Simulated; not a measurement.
# TaRu2: one candidate structure

Aim: relax TaRu2 from this start, AlB2 type (P6/mmm, No. 191), and see where it ends.

Computed with an electronic-structure code (DFT PBE, scalar-relativistic, plane waves, PAW, unless a step's input says otherwise).

### 1 The structure to begin with

It takes space group P6/mmm (No. 191, hexagonal). Conventional cell: a = 3.496 Å, b = 3.496 Å, c = 3.775 Å, α = 90.00°, β = 90.00°, γ = 120.00°. Around Ta (site symmetry 6/mmm) lie 12 Ru at 2.76 Å. Around Ru (site symmetry -6m2) lie 3 Ru at 2.02 Å.

Coordinates:

```cif
data_structure
_symmetry_space_group_name_H-M 'P 1'
_symmetry_Int_Tables_number 1
_cell_length_a 3.4961
_cell_length_b 3.4961
_cell_length_c 3.7748
_cell_angle_alpha 90.000
_cell_angle_beta 90.000
_cell_angle_gamma 120.000
_cell_volume 39.96
loop_
_atom_site_label
_atom_site_type_symbol
_atom_site_fract_x
_atom_site_fract_y
_atom_site_fract_z
_atom_site_occupancy
Ta1 Ta 0.00000 0.00000 0.00000 1
Ru1 Ru 0.33333 0.66667 0.50000 1
Ru2 Ru 0.66667 0.33333 0.50000 1
```

### 2 Quick check of gap, pressure and forces

input.yaml reads:

```yaml
crystal:
  lattice:
    - [3.4960742234, 0.0, 0.0]
    - [-1.7480371117, 3.027689091, 0.0]
    - [0.0, 0.0, 3.7748309722]
  atoms:
    - { symbol: Ta, position: [0.0, 0.0, 0.0] }
    - { symbol: Ru, position: [0.3333333333, 0.6666666667, 0.5] }
    - { symbol: Ru, position: [0.6666666667, 0.3333333333, 0.5] }
basis:
  ecutwfc: 420
kpoints:
  mp_grid: { grid: [6, 6, 6] }
hamiltonian:
  xc: pbe
scf:
  occupations: { method: gaussian, width: 0.1 }
  lower_state_search: "off"
output:
  forces: true
  stress: true
  eigenvalues: true
```

The run is started by

```console
dft run input.yaml --threads 1 --pin off --max-ram 2560MiB --backend cpu --events-out ev --progress --plain --runs-dir out
```

What it wrote, cut to the lines that bear on the results:

```text
[...]
SCF converged after 6 iterations
Free energy (F): -21682.056227 eV
[...]
E sigma→0 (E₀):  -21682.047551 eV
Entropy (-TS):   -0.017353 eV (-5.784 meV/atom)
Fermi energy:    25.760097 eV
[...]
--- Forces (eV/Å), atoms counted from 1 ---
  atom   1  Ta     0.00000000    -0.00000000     0.00000000
  atom   2  Ru     0.00000000     0.00000000     0.00000000
  atom   3  Ru     0.00000000    -0.00000000     0.00000000
[...]
--- Stress (GPa, compression-positive) ---
      180.620730       0.000000       0.000000
        0.000000     180.620730       0.000000
        0.000000       0.000000      41.132042
  P = ⅓ Tr σ = 134.1245 GPa (1341.245 kbar)
--- Band table (eV; the first three rows and the last of 28) ---
  k-point 0: bands = ["-49.0188", "-47.1998", "-42.3468", "-20.4630", "-20.4630", "-18.5825", "-17.2961", "-16.7443", "-16.7443", "-8.9148", "-8.8546", "-8.8546", "16.6509", "17.7357", "19.9807", "19.9807", "21.7851", "21.7851", "22.8111", "22.8111", "23.0271", "23.0271", "25.1382", [...]
[...]
```

Wall time 0.95 s (1 thread of Intel Xeon 6975P-C (Granite Rapids), shared host); peak memory 0.34 GiB.

From the probe: pressure 134.1 GPa, largest force 0.00 eV/Å, gap on this mesh none (metal). With stress or forces this large, a rough relaxation on a coarse mesh goes ahead of the careful one.

### 3 Rough relaxation on the coarse mesh

Edit input.yaml of step 2 so:

```diff
@@ -12,3 +12,3 @@
 kpoints:
-  mp_grid: { grid: [6, 6, 6] }
+  mp_grid: { grid: [6, 6, 4] }
 hamiltonian:
@@ -22 +22,6 @@
   eigenvalues: true
+relax:
+  adjacent_minimum: "off"
+  f_tol: 0.04
+  max_steps: 70
+  cell: { stress_tol: 0.4 }
```

The run is started by

```console
dft run input.yaml --threads 1 --pin off --max-ram 2560MiB --backend cpu --events-out ev --progress --plain --runs-dir out
```

What it wrote:

```text
Warning: RAYON_NUM_THREADS=1 ignored (pool sized by the plan → 1); use --threads N
Engine: dft, x86_64-unknown-linux-gnu
Pseudopotentials: kind: paw
Pseudopotential: Ta, paw, valence charge 13, recommended cutoff 420 eV (normal), Ta.paw
Pseudopotential: Ru, paw, valence charge 16, recommended cutoff 420 eV (normal), Ru.paw
Functional definition: PBE
  parameter kappa = 0.804
  parameter beta = 0.06672455060314922
  exchange = pbe_x(kappa = kappa, mu = beta*pi^2/3)
  correlation = pbe_c(beta = beta)
Crystal: 3 atoms, lattice volume = 39.957 Å³
Basis set: ecut = 420 eV, 775 PW (Γ), exchange–correlation on 48×48×54 points (8 copies of the dense FFT grid, shifted against one another)
Bands: 27, of which v1, the nominal top of the filled ones, is band 23 counted from 1 (22 counted from 0)
Symmetry: 24 space group operations
Space group: P6/mmm (ITA 191), of the structure as read, at distance tolerance 3.4e-5 Å
k-points: 21 of 144
Non-local potential: Ta, projectors of the file, l = 0: 3, l = 1: 2, l = 2: 2, l = 3: 1
Non-local potential: Ru, projectors of the file, l = 0: 3, l = 1: 2, l = 2: 2, l = 3: 1
PAW form: soft (Blöchl's): semilocal exchange-correlation on the pseudo side does not see the compensation charge
PAW one-centre angular grid: Ta, 590 points (default); XC on 64 Gauss nodes
PAW one-centre angular grid: Ru, 590 points (default); XC on 64 Gauss nodes
Initial density: superposition of atomic densities (neutral atoms: chi_scale 0, normalization atom), corrected by the library's trained network
Initial wavefunctions: pseudopotential atomic-orbital guess
Functional: x = pbe(κ = 0.804, μ = 0.2195149727645171), c = pbe(β = 0.06672455060314922)
SCF iter   1: F=—  HF=-21682.102922 eV  |F-HF|=—  |Δ(HF+E_count)|=         —  Δρ=9.64e-3  dr2=1.53e-2  ethr=1.77e-3  ⟨swp⟩=5.4  Hψ=2197  notcnv=0
preconditioner: auto → Kerker (q_TF=auto, 2.783 Å⁻¹)  [metal: Δε(μ)=0.040 eV  Ē_g=6.365 eV  σ=0.100 eV  W_gap=0.22  n_scr=20 (ndim 8)  ℏωp=26.9 eV  f_vac=0.000  D(μ)=3.60/eV (n_scr^D=52)]
SCF iter   2: F=—  HF=-21682.095318 eV  |F-HF|=—  |Δ(HF+E_count)|=   7.60e-3  Δρ=5.21e-3  dr2=4.18e-3  ethr=3.39e-5  ⟨swp⟩=2.0  Hψ=1005  notcnv=0
SCF iter   3: F=—  HF=-21682.091335 eV  |F-HF|=—  |Δ(HF+E_count)|=   3.98e-3  Δρ=9.10e-4  dr2=2.78e-4  ethr=9.29e-6  ⟨swp⟩=2.0  Hψ=1024  notcnv=0
SCF iter   4: F=—  HF=-21682.091330 eV  |F-HF|=—  |Δ(HF+E_count)|=   5.12e-6  Δρ=1.51e-4  dr2=7.86e-6  ethr=6.19e-7  ⟨swp⟩=2.2  Hψ=776  notcnv=0
SCF iter   5: F=—  HF=-21682.091283 eV  |F-HF|=—  |Δ(HF+E_count)|=   4.70e-5  Δρ=5.24e-5  dr2=1.26e-6  ethr=1.75e-8  ⟨swp⟩=2.2  Hψ=992  notcnv=0
SCF iter   6: F=-21682.091283 eV  HF=-21682.091283 eV  |F-HF|=2.73e-9  |Δ(HF+E_count)|=   1.93e-7  Δρ=9.07e-6  dr2=2.38e-8  ethr=2.22e-10  ⟨swp⟩=4.0  Hψ=2389  notcnv=0
SCF 1 converged in 6 iterations: F = -21682.091283 eV  dr2 = 2.38e-8
relax step   1: F+E_penalty+E_count = -21682.09128314 eV  Δ(F+E_penalty+E_count) = +0.000e0 eV  max|allowed force component| = 2.961e-16 eV/Å  Δτ_max = 0.0000 Å  P = +133.228 GPa  Ω = 39.957 Å³  (6 SCF iters, dr2 threshold 1.00e-7 eV, accepted)
Crystal: 3 atoms, lattice volume = 44.400 Å³
Basis set: ecut = 420 eV, 877 PW (Γ), exchange–correlation on 48×48×54 points (8 copies of the dense FFT grid, shifted against one another)
Initial density: handed on by an earlier stage of this run
Initial wavefunctions: those handed on with the density
iter 1 solved again at ethr=6.87e-4 eV; its pass at ethr=3.10e-3 eV (dr2=3.09e-1 eV) is discarded
SCF iter   1: F=—  HF=-21685.528565 eV  |F-HF|=—  |Δ(HF+E_count)|=         —  Δρ=1.69e-2  dr2=3.11e-1  ethr=6.87e-4  ⟨swp⟩=1.0  Hψ=3334  notcnv=0
preconditioner: auto → Kerker (q_TF=auto, 2.734 Å⁻¹)  [metal: Δε(μ)=0.056 eV  Ē_g=5.691 eV  σ=0.100 eV  W_gap=0.29  n_scr=20 (ndim 8)  ℏωp=25.5 eV  f_vac=0.000  D(μ)=3.98/eV (n_scr^D=58)]
SCF iter   2: F=—  HF=-21685.498593 eV  |F-HF|=—  |Δ(HF+E_count)|=   3.00e-2  Δρ=9.08e-3  dr2=8.66e-2  ethr=6.87e-4  ⟨swp⟩=1.3  Hψ=577  notcnv=0
SCF iter   3: F=—  HF=-21685.485561 eV  |F-HF|=—  |Δ(HF+E_count)|=   1.30e-2  Δρ=1.34e-3  dr2=6.27e-4  ethr=1.92e-4  ⟨swp⟩=2.0  Hψ=645  notcnv=0
SCF iter   4: F=—  HF=-21685.485478 eV  |F-HF|=—  |Δ(HF+E_count)|=   8.30e-5  Δρ=5.63e-4  dr2=3.31e-4  ethr=1.39e-6  ⟨swp⟩=2.2  Hψ=930  notcnv=0
SCF iter   5: F=—  HF=-21685.485445 eV  |F-HF|=—  |Δ(HF+E_count)|=   3.29e-5  Δρ=1.13e-4  dr2=1.18e-5  ethr=7.35e-7  ⟨swp⟩=1.7  Hψ=586  notcnv=0
SCF iter   6: F=—  HF=-21685.485411 eV  |F-HF|=—  |Δ(HF+E_count)|=   3.38e-5  Δρ=3.03e-5  dr2=3.65e-7  ethr=2.62e-8  ⟨swp⟩=2.0  Hψ=791  notcnv=0
SCF iter   7: F=-21685.485411 eV  HF=-21685.485411 eV  |F-HF|=3.67e-8  |Δ(HF+E_count)|=   3.83e-8  Δρ=1.01e-5  dr2=5.54e-8  ethr=6.67e-10  ⟨swp⟩=4.9  Hψ=2131  notcnv=0
SCF 2 converged in 7 iterations: F = -21685.485411 eV  dr2 = 5.54e-8
relax step   2: F+E_penalty+E_count = -21685.48541094 eV  Δ(F+E_penalty+E_count) = -3.394e0 eV  max|allowed force component| = 1.727e-16 eV/Å  Δτ_max = 0.0000 Å  P = +65.793 GPa  Ω = 44.400 Å³  energy of the carried Pulay correction = -3.325e-3 eV  (7 SCF iters, dr2 threshold 3.00e-7 eV, accepted)
Crystal: 3 atoms, lattice volume = 48.013 Å³
Basis set: ecut = 420 eV, 901 PW (Γ), exchange–correlation on 48×48×54 points (8 copies of the dense FFT grid, shifted against one another)
iter 1 solved again at ethr=5.39e-4 eV; its pass at ethr=3.10e-3 eV (dr2=2.43e-1 eV) is discarded
SCF iter   1: F=—  HF=-21687.305336 eV  |F-HF|=—  |Δ(HF+E_count)|=         —  Δρ=1.57e-2  dr2=2.46e-1  ethr=5.39e-4  ⟨swp⟩=1.0  Hψ=3282  notcnv=0
preconditioner: auto → Kerker (q_TF=auto, 2.699 Å⁻¹)  [metal: Δε(μ)=0.013 eV  Ē_g=5.069 eV  σ=0.100 eV  W_gap=0.07  n_scr=20 (ndim 8)  ℏωp=24.6 eV  f_vac=0.000  D(μ)=3.25/eV (n_scr^D=28)]
SCF iter   2: F=—  HF=-21687.283514 eV  |F-HF|=—  |Δ(HF+E_count)|=   2.18e-2  Δρ=8.51e-3  dr2=6.94e-2  ethr=5.39e-4  ⟨swp⟩=1.2  Hψ=571  notcnv=0
SCF iter   3: F=—  HF=-21687.273758 eV  |F-HF|=—  |Δ(HF+E_count)|=   9.76e-3  Δρ=1.13e-3  dr2=4.53e-4  ethr=1.54e-4  ⟨swp⟩=2.0  Hψ=648  notcnv=0
SCF iter   4: F=—  HF=-21687.273707 eV  |F-HF|=—  |Δ(HF+E_count)|=   5.03e-5  Δρ=2.47e-4  dr2=1.82e-5  ethr=1.01e-6  ⟨swp⟩=2.0  Hψ=964  notcnv=0
SCF iter   5: F=—  HF=-21687.273752 eV  |F-HF|=—  |Δ(HF+E_count)|=   4.49e-5  Δρ=6.88e-5  dr2=1.94e-6  ethr=4.05e-8  ⟨swp⟩=2.5  Hψ=1005  notcnv=0
SCF iter   6: F=-21687.273752 eV  HF=-21687.273752 eV  |F-HF|=3.67e-8  |Δ(HF+E_count)|=   3.73e-8  Δρ=1.57e-5  dr2=1.01e-7  ethr=6.67e-10  ⟨swp⟩=5.4  Hψ=2435  notcnv=0
SCF 3 converged in 6 iterations: F = -21687.273752 eV  dr2 = 1.01e-7
relax step   3: F+E_penalty+E_count = -21687.27375239 eV  Δ(F+E_penalty+E_count) = -1.788e0 eV  max|allowed force component| = 2.220e-16 eV/Å  Δτ_max = 0.0000 Å  P = +26.463 GPa  Ω = 48.013 Å³  energy of the carried Pulay correction = -5.921e-3 eV  (6 SCF iters, dr2 threshold 3.00e-7 eV, accepted)
[... from here on, the SCF cycles and remarks between the steps are left out ...]
relax step   4: F+E_penalty+E_count = -21688.17934371 eV  Δ(F+E_penalty+E_count) = -9.056e-1 eV  max|allowed force component| = 1.850e-17 eV/Å  Δτ_max = 0.0000 Å  P = +7.486 GPa  Ω = 49.348 Å³  energy of the carried Pulay correction = -7.085e-3 eV  (6 SCF iters, dr2 threshold 3.00e-7 eV, accepted)
relax step   5: F+E_penalty+E_count = -21688.59844183 eV  Δ(F+E_penalty+E_count) = -4.191e-1 eV  max|allowed force component| = 4.934e-17 eV/Å  Δτ_max = 0.0000 Å  P = +1.667 GPa  Ω = 48.972 Å³  energy of the carried Pulay correction = -7.119e-3 eV  (6 SCF iters, dr2 threshold 3.00e-7 eV, accepted)
relax step   6: F+E_penalty+E_count = -21688.99891984 eV  Δ(F+E_penalty+E_count) = -4.005e-1 eV  max|allowed force component| = 3.932e-17 eV/Å  Δτ_max = 0.0000 Å  P = -0.439 GPa  Ω = 47.892 Å³  energy of the carried Pulay correction = -6.677e-3 eV  (6 SCF iters, dr2 threshold 3.00e-7 eV, accepted)
relax step   7: F+E_penalty+E_count = -21689.32277708 eV  Δ(F+E_penalty+E_count) = -3.239e-1 eV  max|allowed force component| = 3.701e-17 eV/Å  Δτ_max = 0.0000 Å  P = +0.452 GPa  Ω = 46.476 Å³  energy of the carried Pulay correction = -5.988e-3 eV  (6 SCF iters, dr2 threshold 3.00e-7 eV, accepted)
relax step   8: F+E_penalty+E_count = -21689.45736531 eV  Δ(F+E_penalty+E_count) = -1.346e-1 eV  max|allowed force component| = 4.549e-17 eV/Å  Δτ_max = 0.0000 Å  P = +3.059 GPa  Ω = 44.960 Å³  energy of the carried Pulay correction = -5.202e-3 eV  (6 SCF iters, dr2 threshold 3.00e-7 eV, accepted)
relax step   9: F+E_penalty+E_count = -21689.45314844 eV  Δ(F+E_penalty+E_count) = +4.217e-3 eV  max|allowed force component| = 3.701e-17 eV/Å  Δτ_max = 0.0000 Å  P = +2.565 GPa  Ω = 44.592 Å³  energy of the carried Pulay correction = -5.051e-3 eV  (6 SCF iters, dr2 threshold 3.00e-7 eV, rejected (line search))
relax step  10: F+E_penalty+E_count = -21689.46854527 eV  Δ(F+E_penalty+E_count) = -1.118e-2 eV  max|allowed force component| = 5.782e-17 eV/Å  Δτ_max = 0.0000 Å  P = +0.571 GPa  Ω = 45.108 Å³  energy of the carried Pulay correction = -5.345e-3 eV  (7 SCF iters, accepted)
relax step  11: F+E_penalty+E_count = -21689.46890175 eV  Δ(F+E_penalty+E_count) = -3.565e-4 eV  max|allowed force component| = 3.084e-18 eV/Å  Δτ_max = 0.0000 Å  P = -0.058 GPa  Ω = 45.140 Å³  energy of the carried Pulay correction = -5.379e-3 eV  (6 SCF iters, dr2 threshold 3.00e-7 eV, accepted)
relax step  12: F+E_penalty+E_count = -21689.73745759 eV  Δ(F+E_penalty+E_count) = -2.686e-1 eV  max|allowed force component| = 3.084e-18 eV/Å  Δτ_max = 0.0000 Å  P = +7.874 GPa  Ω = 45.140 Å³  stress off target by 1.14e1 GPa  SCF on the basis re-selected at this cell (its energy is not comparable with the rows above)  (7 SCF iters)
relax step  13: F+E_penalty+E_count = -21689.78393313 eV  Δ(F+E_penalty+E_count) = -4.648e-2 eV  max|allowed force component| = 3.855e-17 eV/Å  Δτ_max = 0.0000 Å  P = +0.895 GPa  Ω = 46.191 Å³  energy of the carried Pulay correction = -6.075e-4 eV  (6 SCF iters, dr2 threshold 3.00e-7 eV, accepted)
relax step  14: F+E_penalty+E_count = -21689.78696502 eV  Δ(F+E_penalty+E_count) = -3.032e-3 eV  max|allowed force component| = 2.621e-17 eV/Å  Δτ_max = 0.0000 Å  P = -0.401 GPa  Ω = 46.377 Å³  energy of the carried Pulay correction = -7.488e-4 eV  (6 SCF iters, dr2 threshold 3.00e-7 eV, accepted)
relax step  15: F+E_penalty+E_count = -21689.78719855 eV  Δ(F+E_penalty+E_count) = -2.335e-4 eV  max|allowed force component| = 7.401e-17 eV/Å  Δτ_max = 0.0000 Å  P = +0.031 GPa  Ω = 46.292 Å³  energy of the carried Pulay correction = -7.038e-4 eV  (6 SCF iters, dr2 threshold 3.00e-7 eV, accepted)
iter 1 solved again at ethr=3.82e-8 eV; its pass at ethr=3.10e-3 eV (dr2=1.72e-5 eV) is discarded
SCF iter   1: F=—  HF=-21689.787739 eV  |F-HF|=—  |Δ(HF+E_count)|=         —  Δρ=2.28e-4  dr2=9.97e-7  ethr=3.82e-8  ⟨swp⟩=3.5  Hψ=3826  notcnv=0
preconditioner: auto → none  [metal: Δε(μ)=0.039 eV  Ē_g=4.590 eV  σ=0.100 eV  W_gap=0.22  n_scr=8 (ndim 8)  ℏωp=25.0 eV  f_vac=0.000  D(μ)=2.07/eV (n_scr^D=20)]
SCF iter   2: F=—  HF=-21689.787803 eV  |F-HF|=—  |Δ(HF+E_count)|=   6.38e-5  Δρ=1.12e-4  dr2=2.10e-7  ethr=2.22e-9  ⟨swp⟩=1.6  Hψ=794  notcnv=0
SCF iter   3: F=—  HF=-21689.787812 eV  |F-HF|=—  |Δ(HF+E_count)|=   9.64e-6  Δρ=1.13e-5  dr2=1.14e-8  ethr=4.66e-10  ⟨swp⟩=2.5  Hψ=922  notcnv=0
iter 4 did not close the SCF: its close was put off for the readings that it lacked (scf_convergence_deferred on its scf_iter line)
SCF iter   4: F=-21689.787813 eV  HF=-21689.787813 eV  |F-HF|=2.72e-9  |Δ(HF+E_count)|=   8.20e-8  Δρ=2.01e-6  dr2=1.78e-10  ethr=2.53e-11  ⟨swp⟩=2.7  Hψ=986  notcnv=0
iter 5 did not close the SCF: its close was put off for the readings that it lacked (scf_convergence_deferred on its scf_iter line)
SCF iter   5: F=-21689.787813 eV  HF=-21689.787813 eV  |F-HF|=7.28e-12  |Δ(HF+E_count)|=   2.74e-9  Δρ=2.00e-7  dr2=1.87e-11  ethr=1.00e-12  ⟨swp⟩=1.0  Hψ=567  notcnv=0
SCF iter   6: F=-21689.787813 eV  HF=-21689.787813 eV  |F-HF|=7.28e-12  |Δ(HF+E_count)|=    0.00e0  Δρ=3.21e-8  dr2=3.38e-13  ethr=1.00e-12  ⟨swp⟩=2.0  Hψ=1552  notcnv=0
SCF 16 converged in 6 iterations: F = -21689.787813 eV  dr2 = 3.38e-13
relax step  16: F+E_penalty+E_count = -21689.78781254 eV  Δ(F+E_penalty+E_count) = -6.140e-4 eV  max|allowed force component| = 6.939e-17 eV/Å  Δτ_max = 0.0000 Å  P = +0.003 GPa  Ω = 46.292 Å³  stress off target by 4.05e-2 GPa  SCF on the basis re-selected at this cell (its energy is not comparable with the rows above)  (6 SCF iters)
basis re-selected at this cell: Δ(F+E_penalty+E_count) = -6.140e-4 eV, ΔP = -0.028 GPa vs the last step (what re-selecting the basis moved, of the pressure what is left beyond the Pulay correction that the steps carried, after the strain that the cell walked since its last selection, with what the two solves' SCF thresholds leave and, on support functions, any second-order correction that the steps lacked; it is no measure of the basis error at this ecutwfc). This SCF's stress stands 4.05e-2 GPa from its target on what of the cell is left free (relax.cell.stress_tol is 4.00e-1 GPa) and its largest allowed force component is 6.94e-17 eV/Å (relax.f_tol is 4.00e-2 eV/Å): within both
SCF converged after 6 iterations
Free energy (F): -21689.787813 eV
Harris-Foulkes:  -21689.787813 eV  (|F-HF|=7.28e-12)
Internal energy: -21689.777485 eV  (E = F + TS)
E sigma→0 (E₀):  -21689.782649 eV
Entropy (-TS):   -0.010328 eV (-3.443 meV/atom)
Fermi energy:    20.990141 eV
--- Per-component energies (eV) ---
  E_band       = -254.450751
  E_kinetic    = 1395.017619
  E_local      = -3341.552381  (includes V_loc(G=0)·N_el)
  E_nonlocal   = 701.230876
  E_hartree    = 1115.168004
  E_xc         = -599.536338
  E_vxc        = -682.438034  (∫ρ·V_xc dr)
  E_paw        = -15318.425174  (= ΣΔE_a)
  E_vpaw       = -557.044711  (= ΣTr[D̂ρ^β])
  E_aug_tail   = -0.000146  (compensation charges beyond the density's cutoff)
  E_ewald      = -5641.679945
  E_smearing   = -0.010328  (= −TS)
  E_closure    = -0.000000  (closes the sum)
  Σ components = -21689.787813   (vs F -21689.787813, Δ=0.00e0)
--- Forces (eV/Å), atoms counted from 1 ---
  atom   1  Ta     0.00000000    -0.00000000     0.00000000
  atom   2  Ru     0.00000000    -0.00000000     0.00000000
  atom   3  Ru    -0.00000000     0.00000000     0.00000000
  max |Σ_I F_I| component: 2.31e-18 eV/Å
--- Stress (GPa, compression-positive) ---
        0.025078       0.000000       0.000000
        0.000000       0.025078       0.000000
        0.000000       0.000000      -0.040490
  P = ⅓ Tr σ = 0.0032 GPa (0.032 kbar)
--- Band table (eV; the first three rows and the last of 21) ---
  k-point 0: bands = ["-51.6117", "-51.4271", "-46.7385", "-21.9413", "-21.9413", "-21.2989", "-21.2989", "-21.2532", "-21.1042", "-13.2919", "-13.2919", "-12.7002", "13.0913", "16.0800", "18.2150", "18.2150", "18.4151", "18.4151", "18.5123", "19.8798", "19.8798", "20.2039", "20.6082", "20.6082", "21.0038", "21.0038", "25.5804"]
  k-point 1: bands = ["-51.5935", "-51.4105", "-46.7061", "-21.9186", "-21.9186", "-21.4471", "-21.2796", "-21.2792", "-21.2792", "-13.2430", "-13.2430", "-13.2054", "14.6407", "17.0561", "17.0561", "17.3893", "17.4399", "17.4399", "19.1613", "19.1613", "20.3125", "20.3125", "20.4716", "22.3821", "23.2441", "23.2441", "24.7757"]
  k-point 2: bands = ["-51.5753", "-51.3938", "-46.6735", "-21.8958", "-21.8958", "-21.6366", "-21.4516", "-21.2594", "-21.2594", "-13.6776", "-13.1934", "-13.1934", "16.0508", "16.0508", "16.6803", "16.6803", "16.8168", "18.1890", "19.2456", "19.2456", "19.7313", "19.7313", "23.3629", "24.4450", "24.4450", "24.8957", "25.1833"]
  k-point 20: bands = ["-51.4850", "-51.4850", "-46.6732", "-21.9849", "-21.5800", "-21.5800", "-21.5489", "-21.5489", "-21.1722", "-13.6600", "-13.1917", "-13.1917", "15.5159", "16.9067", "17.4755", "17.4755", "17.7575", "17.7575", "18.6898", "18.6898", "20.6376", "21.3548", "21.3548", "22.8047", "23.5792", "23.5792", "23.9793"]
--- Relaxed structure (14 steps of the walk, 13 accepted, 2 SCFs on fresh bases) ---
  F+E_penalty+E_count = -21689.78781254 eV   max|allowed force component| = 6.939e-17 eV/Å   (the final SCF, on the basis selected at the relaxed cell)
  cell:  # Å, volume = 46.2916 Å³
    - [4.372106587869982, 2.7573127071280377e-33, 0.0]
    - [-2.186053293934991, 3.7863553731487056, 0.0]
    - [0.0, 0.0, 2.7963394620206836]
  atoms:
    - { symbol: Ta, position: [1.4518819679419712e-34, -1.2909851222149755e-34, 0.0] }
    - { symbol: Ru, position: [0.3333333333333333, 0.6666666666666666, 0.5] }
    - { symbol: Ru, position: [0.6666666666666666, 0.3333333333333333, 0.5] }
```

Wall time 14 s (1 thread of Intel Xeon 6975P-C (Granite Rapids), shared host); peak memory 0.36 GiB.

The steps of the relaxation:

```
step  energy from step 1 (eV/cell)  largest force component (eV/Å)  pressure (GPa)  volume (Å³)
   1                        0.0000                          0.0000          133.23        39.96
   2                       -3.3941                          0.0000           65.79        44.40
   3                       -5.1825                          0.0000           26.46        48.01
   4                       -6.0881                          0.0000            7.49        49.35
   5                       -6.5072                          0.0000            1.67        48.97
   6                       -6.9076                          0.0000           -0.44        47.89
   7                       -7.2315                          0.0000            0.45        46.48
   8                       -7.3661                          0.0000            3.06        44.96
   9                       -7.3619                          0.0000            2.56        44.59
  10                       -7.3773                          0.0000            0.57        45.11
  11                       -7.3776                          0.0000           -0.06        45.14
  12                       -7.6462                          0.0000            7.87        45.14
  13                       -7.6926                          0.0000            0.89        46.19
  14                       -7.6957                          0.0000           -0.40        46.38
  15                       -7.6959                          0.0000            0.03        46.29
  16                       -7.6965                          0.0000            0.00        46.29
```

Step 1 is the start. Steps 12, 16 each repeat the geometry before them on a plane-wave basis chosen anew, so the energy can jump there without any move. Step 9 was tried and not accepted.

|  | before | after | change |
| --- | --- | --- | --- |
| a (Å) | 3.496 | 4.372 | +25.1 % |
| b (Å) | 3.496 | 4.372 | +25.1 % |
| c (Å) | 3.775 | 2.796 | -25.9 % |
| volume (Å³/atom) | 13.32 | 15.43 | +15.9 % |
| shortest distance (Å) | 2.018 | 2.524 | +25.1 % |
| space group (0.01 Å) | P6/mmm | P6/mmm | same |

Forces and stress were held to the start's 24 operations: a distortion of lower symmetry was not tested.

(Part 1 of 3 ends here.)
